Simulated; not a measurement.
# BiP3: structure types compared, part 3 of 4

Aim: relax 2 candidate structures of BiP3 by the same steps and rank them by energy.

DFT PBE, scalar-relativistic, plane waves, PAW.

## 8. A loose first relaxation (candidate B)

input.yaml reads:

```yaml
crystal:
  lattice:
    - [0.0, 3.6113997272, 3.6113997272]
    - [3.6113997272, 0.0, 3.6113997272]
    - [3.6113997272, 3.6113997272, 0.0]
  atoms:
    - { symbol: Bi, position: [0.0, 0.0, 0.0] }
    - { symbol: P, position: [0.5, 0.5, 0.5] }
    - { symbol: P, position: [0.25, 0.25, 0.25] }
    - { symbol: P, position: [0.75, 0.75, 0.75] }
basis:
  ecutwfc: 420
kpoints:
  mp_grid: { grid: [4, 4, 4] }
hamiltonian:
  xc: pbe
scf:
  occupations: { method: gaussian, width: 0.1 }
  lower_state_search: "off"
output:
  forces: true
  stress: true
  eigenvalues: true
relax:
  adjacent_minimum: "off"
  f_tol: 0.04
  max_steps: 70
  cell: { stress_tol: 0.4 }
```

The run is started by

```
$ dft run input.yaml --threads 1 --pin off --max-ram 2560MiB --backend cpu --events-out ev --progress --plain --runs-dir out
```

What it wrote:

```text
Warning: RAYON_NUM_THREADS=1 ignored (pool sized by the plan → 1); use --threads N
Engine: dft, aarch64-unknown-linux-gnu
Pseudopotentials: kind: paw
Pseudopotential: Bi, paw, valence charge 15, recommended cutoff 420 eV (normal), Bi.paw
Pseudopotential: P, paw, valence charge 5, recommended cutoff 420 eV (normal), P.paw
Functional definition: PBE
  parameter kappa = 0.804
  parameter beta = 0.06672455060314922
  exchange = pbe_x(kappa = kappa, mu = beta*pi^2/3)
  correlation = pbe_c(beta = beta)
Crystal: 4 atoms, lattice volume = 94.201 Å³
Basis set: ecut = 420 eV, 1837 PW (Γ), exchange–correlation on 72×72×72 points (8 copies of the dense FFT grid, shifted against one another)
Bands: 19, of which v1, the nominal top of the filled ones, is band 15 counted from 1 (14 counted from 0)
Symmetry: 48 space group operations
Space group: Fm-3m (ITA 225), of the structure as read, at distance tolerance 4.6e-5 Å
k-points: 8 of 64
Non-local potential: Bi, projectors of the file, l = 0: 2, l = 1: 2, l = 2: 2, l = 3: 2
Non-local potential: P, projectors of the file, l = 0: 2, l = 1: 2, l = 2: 2
PAW form: soft (Blöchl's): semilocal exchange-correlation on the pseudo side does not see the compensation charge
PAW one-centre angular grid: Bi, 590 points (default); XC on 64 Gauss nodes
PAW one-centre angular grid: P, 110 points (default); XC on 64 Gauss nodes
Initial density: superposition of atomic densities (neutral atoms: chi_scale 0, normalization atom), corrected by the library's trained network
Initial wavefunctions: pseudopotential atomic-orbital guess
Functional: x = pbe(κ = 0.804, μ = 0.2195149727645171), c = pbe(β = 0.06672455060314922)
SCF iter   1: F=—  HF=-14660.052131 eV  |F-HF|=—  |Δ(HF+E_count)|=         —  Δρ=2.16e-3  dr2=9.23e-3  ethr=1.77e-3  ⟨swp⟩=7.0  Hψ=831  notcnv=0
preconditioner: auto → none  [insulator: Δε(μ)=0.274 eV  Ē_g=6.694 eV  σ=0.100 eV  W_gap=0.61  n_scr=14 (ndim 8)  ℏωp=17.1 eV  f_vac=0.000  D(μ)=7.03/eV (n_scr^D=64)  ε∞_Penn≈7.5]
SCF iter   2: F=—  HF=-14660.048659 eV  |F-HF|=—  |Δ(HF+E_count)|=   3.47e-3  Δρ=1.01e-3  dr2=1.79e-3  ethr=3.08e-5  ⟨swp⟩=2.8  Hψ=365  notcnv=0
SCF iter   3: F=—  HF=-14660.048777 eV  |F-HF|=—  |Δ(HF+E_count)|=   1.18e-4  Δρ=2.88e-4  dr2=1.08e-4  ethr=5.97e-6  ⟨swp⟩=2.4  Hψ=250  notcnv=0
SCF iter   4: F=—  HF=-14660.048787 eV  |F-HF|=—  |Δ(HF+E_count)|=   9.28e-6  Δρ=7.16e-5  dr2=2.75e-6  ethr=3.61e-7  ⟨swp⟩=3.0  Hψ=291  notcnv=0
SCF iter   5: F=—  HF=-14660.048774 eV  |F-HF|=—  |Δ(HF+E_count)|=   1.28e-5  Δρ=2.72e-5  dr2=5.97e-7  ethr=9.16e-9  ⟨swp⟩=2.0  Hψ=273  notcnv=0
SCF iter   6: F=-14660.048773 eV  HF=-14660.048773 eV  |F-HF|=1.04e-8  |Δ(HF+E_count)|=   2.12e-7  Δρ=7.00e-6  dr2=3.02e-8  ethr=3.33e-10  ⟨swp⟩=7.4  Hψ=913  notcnv=0
SCF 1 converged in 6 iterations: F = -14660.048773 eV  dr2 = 3.02e-8
relax step   1: F+E_penalty+E_count = -14660.04877348 eV  Δ(F+E_penalty+E_count) = +0.000e0 eV  max|allowed force component| = 8.095e-18 eV/Å  Δτ_max = 0.0000 Å  P = -10.504 GPa  Ω = 94.201 Å³  (6 SCF iters, dr2 threshold 1.00e-7 eV, accepted)
Crystal: 4 atoms, lattice volume = 81.085 Å³
Basis set: ecut = 420 eV, 1591 PW (Γ), exchange–correlation on 72×72×72 points (8 copies of the dense FFT grid, shifted against one another)
Initial density: handed on by an earlier stage of this run
Initial wavefunctions: those handed on with the density
iter 1 solved again at ethr=3.87e-5 eV; its pass at ethr=3.10e-3 eV (dr2=1.16e-2 eV) is discarded
SCF iter   1: F=—  HF=-14660.721647 eV  |F-HF|=—  |Δ(HF+E_count)|=         —  Δρ=2.94e-3  dr2=1.13e-2  ethr=3.87e-5  ⟨swp⟩=2.1  Hψ=1108  notcnv=0
preconditioner: auto → none  [insulator: Δε(μ)=0.161 eV  Ē_g=13.083 eV  σ=0.100 eV  W_gap=0.62  n_scr=14 (ndim 8)  ℏωp=22.6 eV  f_vac=0.000  D(μ)=2.67/eV (n_scr^D=14)  ε∞_Penn≈4.0]
SCF iter   2: F=—  HF=-14660.720724 eV  |F-HF|=—  |Δ(HF+E_count)|=   9.24e-4  Δρ=1.40e-3  dr2=2.07e-3  ethr=3.77e-5  ⟨swp⟩=1.4  Hψ=160  notcnv=0
SCF iter   3: F=—  HF=-14660.720761 eV  |F-HF|=—  |Δ(HF+E_count)|=   3.71e-5  Δρ=1.95e-4  dr2=3.48e-5  ethr=6.89e-6  ⟨swp⟩=2.4  Hψ=212  notcnv=0
SCF iter   4: F=—  HF=-14660.720745 eV  |F-HF|=—  |Δ(HF+E_count)|=   1.54e-5  Δρ=4.77e-5  dr2=1.47e-6  ethr=1.16e-7  ⟨swp⟩=2.0  Hψ=273  notcnv=0
iter 5 did not close the SCF: its close was put off for the readings that it lacked (scf_convergence_deferred on its scf_iter line)
SCF iter   5: F=-14660.720746 eV  HF=-14660.720746 eV  |F-HF|=5.33e-9  |Δ(HF+E_count)|=   8.92e-7  Δρ=6.13e-6  dr2=2.81e-8  ethr=4.89e-9  ⟨swp⟩=2.5  Hψ=257  notcnv=0
SCF iter   6: F=-14660.720746 eV  HF=-14660.720746 eV  |F-HF|=1.03e-9  |Δ(HF+E_count)|=   1.96e-8  Δρ=1.71e-6  dr2=1.20e-9  ethr=9.37e-11  ⟨swp⟩=4.5  Hψ=743  notcnv=0
SCF 2 converged in 6 iterations: F = -14660.720746 eV  dr2 = 1.20e-9
relax step   2: F+E_penalty+E_count = -14660.72074620 eV  Δ(F+E_penalty+E_count) = -6.720e-1 eV  max|allowed force component| = 1.793e-17 eV/Å  Δτ_max = 0.0000 Å  P = -4.566 GPa  Ω = 81.085 Å³  energy of the carried Pulay correction = +2.179e-3 eV  (6 SCF iters, dr2 threshold 4.00e-7 eV, accepted)
Crystal: 4 atoms, lattice volume = 73.266 Å³
Basis set: ecut = 420 eV, 1459 PW (Γ), exchange–correlation on 72×72×72 points (8 copies of the dense FFT grid, shifted against one another)
iter 1 solved again at ethr=1.26e-5 eV; its pass at ethr=3.10e-3 eV (dr2=3.79e-3 eV) is discarded
SCF iter   1: F=—  HF=-14660.759509 eV  |F-HF|=—  |Δ(HF+E_count)|=         —  Δρ=2.10e-3  dr2=3.95e-3  ethr=1.26e-5  ⟨swp⟩=3.1  Hψ=1138  notcnv=0
preconditioner: auto → none  [insulator: Δε(μ)=0.302 eV  Ē_g=13.459 eV  σ=0.100 eV  W_gap=0.59  n_scr=14 (ndim 8)  ℏωp=23.8 eV  f_vac=0.000  D(μ)=2.19/eV (n_scr^D=14)  ε∞_Penn≈4.1]
SCF iter   2: F=—  HF=-14660.758902 eV  |F-HF|=—  |Δ(HF+E_count)|=   6.06e-4  Δρ=9.64e-4  dr2=6.68e-4  ethr=1.26e-5  ⟨swp⟩=2.1  Hψ=188  notcnv=0
SCF iter   3: F=—  HF=-14660.758893 eV  |F-HF|=—  |Δ(HF+E_count)|=   8.95e-6  Δρ=1.39e-4  dr2=1.06e-5  ethr=2.23e-6  ⟨swp⟩=2.2  Hψ=209  notcnv=0
SCF iter   4: F=—  HF=-14660.758897 eV  |F-HF|=—  |Δ(HF+E_count)|=   3.27e-6  Δρ=2.57e-5  dr2=5.26e-7  ethr=3.54e-8  ⟨swp⟩=2.6  Hψ=259  notcnv=0
iter 5 did not close the SCF: its close was put off for the readings that it lacked (scf_convergence_deferred on its scf_iter line)
SCF iter   5: F=-14660.758897 eV  HF=-14660.758897 eV  |F-HF|=2.27e-9  |Δ(HF+E_count)|=   7.70e-8  Δρ=4.99e-6  dr2=9.35e-9  ethr=1.75e-9  ⟨swp⟩=2.0  Hψ=272  notcnv=0
SCF iter   6: F=-14660.758897 eV  HF=-14660.758897 eV  |F-HF|=4.80e-10  |Δ(HF+E_count)|=   5.43e-9  Δρ=1.28e-6  dr2=3.75e-10  ethr=3.12e-11  ⟨swp⟩=3.5  Hψ=667  notcnv=0
SCF 3 converged in 6 iterations: F = -14660.758897 eV  dr2 = 3.75e-10
relax step   3: F+E_penalty+E_count = -14660.75889663 eV  Δ(F+E_penalty+E_count) = -3.815e-2 eV  max|allowed force component| = 8.095e-18 eV/Å  Δτ_max = 0.0000 Å  P = +3.862 GPa  Ω = 73.266 Å³  energy of the carried Pulay correction = +3.641e-3 eV  (6 SCF iters, dr2 threshold 4.00e-7 eV, accepted)
Crystal: 4 atoms, lattice volume = 76.653 Å³
iter 1 solved again at ethr=3.38e-6 eV; its pass at ethr=3.10e-3 eV (dr2=1.02e-3 eV) is discarded
SCF iter   1: F=—  HF=-14660.793379 eV  |F-HF|=—  |Δ(HF+E_count)|=         —  Δρ=1.03e-3  dr2=1.11e-3  ethr=3.38e-6  ⟨swp⟩=3.6  Hψ=1198  notcnv=0
preconditioner: auto → none  [insulator: Δε(μ)=0.222 eV  Ē_g=13.288 eV  σ=0.100 eV  W_gap=0.59  n_scr=14 (ndim 8)  ℏωp=23.2 eV  f_vac=0.000  D(μ)=2.23/eV (n_scr^D=14)  ε∞_Penn≈4.1]
SCF iter   2: F=—  HF=-14660.793206 eV  |F-HF|=—  |Δ(HF+E_count)|=   1.73e-4  Δρ=4.58e-4  dr2=1.69e-4  ethr=3.38e-6  ⟨swp⟩=2.2  Hψ=196  notcnv=0
SCF iter   3: F=—  HF=-14660.793210 eV  |F-HF|=—  |Δ(HF+E_count)|=   4.34e-6  Δρ=8.60e-5  dr2=4.64e-6  ethr=5.65e-7  ⟨swp⟩=2.5  Hψ=216  notcnv=0
iter 4 did not close the SCF: its close was put off for the readings that it lacked (scf_convergence_deferred on its scf_iter line)
SCF iter   4: F=-14660.793211 eV  HF=-14660.793211 eV  |F-HF|=8.16e-8  |Δ(HF+E_count)|=   9.26e-7  Δρ=1.65e-5  dr2=1.87e-7  ethr=1.55e-8  ⟨swp⟩=2.2  Hψ=265  notcnv=0
iter 5 did not close the SCF: its close was put off for the readings that it lacked (scf_convergence_deferred on its scf_iter line)
SCF iter   5: F=-14660.793211 eV  HF=-14660.793211 eV  |F-HF|=1.69e-9  |Δ(HF+E_count)|=  5.11e-10  Δρ=2.80e-6  dr2=3.28e-9  ethr=6.23e-10  ⟨swp⟩=2.0  Hψ=272  notcnv=0
SCF iter   6: F=-14660.793211 eV  HF=-14660.793211 eV  |F-HF|=1.20e-10  |Δ(HF+E_count)|=   5.09e-9  Δρ=5.83e-7  dr2=9.84e-11  ethr=1.09e-11  ⟨swp⟩=3.4  Hψ=603  notcnv=0
SCF 4 converged in 6 iterations: F = -14660.793211 eV  dr2 = 9.84e-11
relax step   4: F+E_penalty+E_count = -14660.79321133 eV  Δ(F+E_penalty+E_count) = -3.431e-2 eV  max|allowed force component| = 1.475e-17 eV/Å  Δτ_max = 0.0000 Å  P = -0.383 GPa  Ω = 76.653 Å³  energy of the carried Pulay correction = +2.991e-3 eV  (6 SCF iters, dr2 threshold 4.00e-7 eV, accepted)
Basis set: ecut = 420 eV, 1459 PW (Γ), exchange–correlation on 64×64×64 points (8 copies of the dense FFT grid, shifted against one another)
Initial wavefunctions: pseudopotential atomic-orbital guess (no wavefunctions were taken with the density)
iter 1 solved again at ethr=2.56e-7 eV; its pass at ethr=3.10e-3 eV (dr2=7.69e-5 eV) is discarded
SCF iter   1: F=—  HF=-14660.791350 eV  |F-HF|=—  |Δ(HF+E_count)|=         —  Δρ=1.70e-4  dr2=3.97e-6  ethr=2.56e-7  ⟨swp⟩=3.8  Hψ=1348  notcnv=0
preconditioner: auto → none  [insulator: Δε(μ)=0.224 eV  Ē_g=13.283 eV  σ=0.100 eV  W_gap=0.60  n_scr=14 (ndim 8)  ℏωp=23.2 eV  f_vac=0.000  D(μ)=2.25/eV (n_scr^D=14)  ε∞_Penn≈4.1]
SCF iter   2: F=—  HF=-14660.791383 eV  |F-HF|=—  |Δ(HF+E_count)|=   3.30e-5  Δρ=7.95e-5  dr2=7.34e-7  ethr=1.32e-8  ⟨swp⟩=2.4  Hψ=238  notcnv=0
SCF iter   3: F=—  HF=-14660.791384 eV  |F-HF|=—  |Δ(HF+E_count)|=   9.52e-7  Δρ=1.33e-5  dr2=3.36e-8  ethr=2.45e-9  ⟨swp⟩=2.2  Hψ=251  notcnv=0
iter 4 did not close the SCF: its close was put off for the readings that it lacked (scf_convergence_deferred on its scf_iter line)
SCF iter   4: F=-14660.791384 eV  HF=-14660.791384 eV  |F-HF|=7.08e-10  |Δ(HF+E_count)|=   4.32e-8  Δρ=2.04e-6  dr2=1.42e-9  ethr=1.12e-10  ⟨swp⟩=2.0  Hψ=272  notcnv=0
iter 5 did not close the SCF: its close was put off for the readings that it lacked (scf_convergence_deferred on its scf_iter line)
SCF iter   5: F=-14660.791384 eV  HF=-14660.791384 eV  |F-HF|=7.09e-11  |Δ(HF+E_count)|=   1.25e-9  Δρ=4.51e-7  dr2=5.27e-11  ethr=4.73e-12  ⟨swp⟩=2.1  Hψ=231  notcnv=0
SCF iter   6: F=-14660.791384 eV  HF=-14660.791384 eV  |F-HF|=5.46e-12  |Δ(HF+E_count)|=  7.09e-11  Δρ=4.63e-8  dr2=8.37e-13  ethr=1.00e-12  ⟨swp⟩=4.0  Hψ=619  notcnv=0
SCF 5 converged in 6 iterations: F = -14660.791384 eV  dr2 = 8.37e-13
relax step   5: F+E_penalty+E_count = -14660.79138443 eV  Δ(F+E_penalty+E_count) = +1.827e-3 eV  max|allowed force component| = 1.619e-17 eV/Å  Δτ_max = 0.0000 Å  P = -0.399 GPa  Ω = 76.653 Å³  stress off target by 3.99e-1 GPa  SCF on the basis re-selected at this cell (its energy is not comparable with the rows above)  (6 SCF iters)
basis re-selected at this cell: Δ(F+E_penalty+E_count) = +1.827e-3 eV, ΔP = -0.016 GPa vs the last step (what re-selecting the basis moved, of the pressure what is left beyond the Pulay correction that the steps carried, after the strain that the cell walked since its last selection, with what the two solves' SCF thresholds leave and, on support functions, any second-order correction that the steps lacked; it is no measure of the basis error at this ecutwfc). The dense FFT grid was sized anew with the basis: this SCF ran on 32×32×32 points, the steps before it on 36×36×36, so part of this shift can come from that change (see relax.cell in the input reference). This SCF's stress stands 3.99e-1 GPa from its target on what of the cell is left free (relax.cell.stress_tol is 4.00e-1 GPa) and its largest allowed force component is 1.62e-17 eV/Å (relax.f_tol is 4.00e-2 eV/Å): within both
SCF converged after 6 iterations
Free energy (F): -14660.791384 eV
Harris-Foulkes:  -14660.791384 eV  (|F-HF|=5.46e-12)
Internal energy: -14660.780125 eV  (E = F + TS)
E sigma→0 (E₀):  -14660.785755 eV
Entropy (-TS):   -0.011259 eV (-2.815 meV/atom)
Fermi energy:    10.392870 eV
--- Per-component energies (eV) ---
  E_band       = -23.660432
  E_kinetic    = 505.119420
  E_local      = -1602.363704  (includes V_loc(G=0)·N_el)
  E_nonlocal   = 662.983625
  E_hartree    = 521.363426
  E_xc         = -332.942256
  E_vxc        = -323.175609  (∫ρ·V_xc dr)
  E_paw        = -12371.125666  (= ΣΔE_a)
  E_vpaw       = -308.950611  (= ΣTr[D̂ρ^β])
  E_aug_tail   = -0.000426  (compensation charges beyond the density's cutoff)
  E_ewald      = -2043.814544
  E_smearing   = -0.011259  (= −TS)
  E_closure    = 0.000000  (closes the sum)
  Σ components = -14660.791384   (vs F -14660.791384, Δ=0.00e0)
--- Forces (eV/Å), atoms counted from 1 ---
  atom   1  Bi     0.00000000    -0.00000000    -0.00000000
  atom   2  P     -0.00000000     0.00000000     0.00000000
  atom   3  P      0.00000000    -0.00000000     0.00000000
  atom   4  P     -0.00000000     0.00000000    -0.00000000
  max |Σ_I F_I| component: 9.25e-18 eV/Å
--- Stress (GPa, compression-positive) ---
       -0.399062      -0.000000      -0.000000
       -0.000000      -0.399062      -0.000000
       -0.000000      -0.000000      -0.399062
  P = ⅓ Tr σ = -0.3991 GPa (-3.991 kbar)
--- Band table (eV; the first three rows and the last of 8) ---
  k-point 0: bands = ["-12.2136", "-12.2136", "-12.2136", "-12.1919", "-12.1919", "-3.9314", "2.2918", "2.3312", "4.9018", "7.6739", "7.6739", "7.6739", "7.6858", "7.6858", "7.6858", "8.7075", "8.7075", "8.7075", "14.2715"]
  k-point 1: bands = ["-12.2150", "-12.2109", "-12.2109", "-12.1918", "-12.1918", "-3.3454", "0.9788", "2.0884", "3.6323", "6.6904", "6.6904", "6.9728", "7.7490", "7.7490", "9.8007", "9.8007", "10.6957", "12.0021", "14.0011"]
  k-point 2: bands = ["-12.2165", "-12.2090", "-12.2090", "-12.1910", "-12.1910", "-1.8880", "-1.2805", "2.3585", "2.4813", "6.7503", "6.7503", "6.7889", "6.7889", "9.5976", "9.6062", "12.2696", "12.2696", "13.1291", "13.1291"]
  k-point 7: bands = ["-12.2132", "-12.2132", "-12.2023", "-12.1954", "-12.1901", "-0.7575", "0.0970", "0.0970", "0.1500", "6.9366", "6.9366", "6.9589", "7.1758", "11.3343", "11.6230", "12.1651", "12.1651", "13.3908", "14.2734"]
--- Relaxed structure (4 steps of the walk, 4 accepted, 1 SCFs on fresh bases) ---
  F+E_penalty+E_count = -14660.79138443 eV   max|allowed force component| = 1.619e-17 eV/Å   (the final SCF, on the basis selected at the relaxed cell)
  cell:  # Å, volume = 76.6530 Å³
    - [-4.613700145410928e-34, 3.3715763884712193, 3.3715763884712193]
    - [3.3715763884712193, -1.020268634399328e-33, 3.3715763884712193]
    - [3.3715763884712193, 3.3715763884712193, 6.60806060516147e-34]
  atoms:
    - { symbol: Bi, position: [5.567622184181374e-34, -3.7778309420103225e-34, -4.445140111254311e-34] }
    - { symbol: P, position: [0.5000000000000001, 0.5000000000000001, 0.5000000000000001] }
    - { symbol: P, position: [0.25000000000000006, 0.25000000000000006, 0.25000000000000006] }
    - { symbol: P, position: [0.75, 0.75, 0.75] }
```

Wall time 5.2 s (1 thread of Arm Neoverse V2, shared host); peak memory 0.33 GiB.

The steps of the relaxation:

| step | energy from step 1 (eV/cell) | largest force component (eV/Å) | pressure (GPa) | volume (Å³) |
| --- | --- | --- | --- | --- |
| 1 | 0.0000 | 0.0000 | -10.50 | 94.20 |
| 2 | -0.6720 | 0.0000 | -4.57 | 81.09 |
| 3 | -0.7101 | 0.0000 | 3.86 | 73.27 |
| 4 | -0.7444 | 0.0000 | -0.38 | 76.65 |
| 5 | -0.7426 | 0.0000 | -0.40 | 76.65 |

Step 1 is the start. Step 5 repeats the geometry before it on a plane-wave basis chosen anew for that cell, so its energy need not be comparable with the rows above.

Lengths and angles in the start's conventional setting:

|  | before | after | change |
| --- | --- | --- | --- |
| a (Å) | 7.223 | 6.743 | -6.6 % |
| b (Å) | 7.223 | 6.743 | -6.6 % |
| c (Å) | 7.223 | 6.743 | -6.6 % |
| volume (Å³/atom) | 23.55 | 19.16 | -18.6 % |
| shortest distance (Å) | 3.128 | 2.920 | -6.6 % |
| space group (0.01 Å) | Fm-3m | Fm-3m | same |

Forces and stress were held to the start's 48 operations: a distortion of lower symmetry was not tested.

(Part 3 of 4 ends here.)
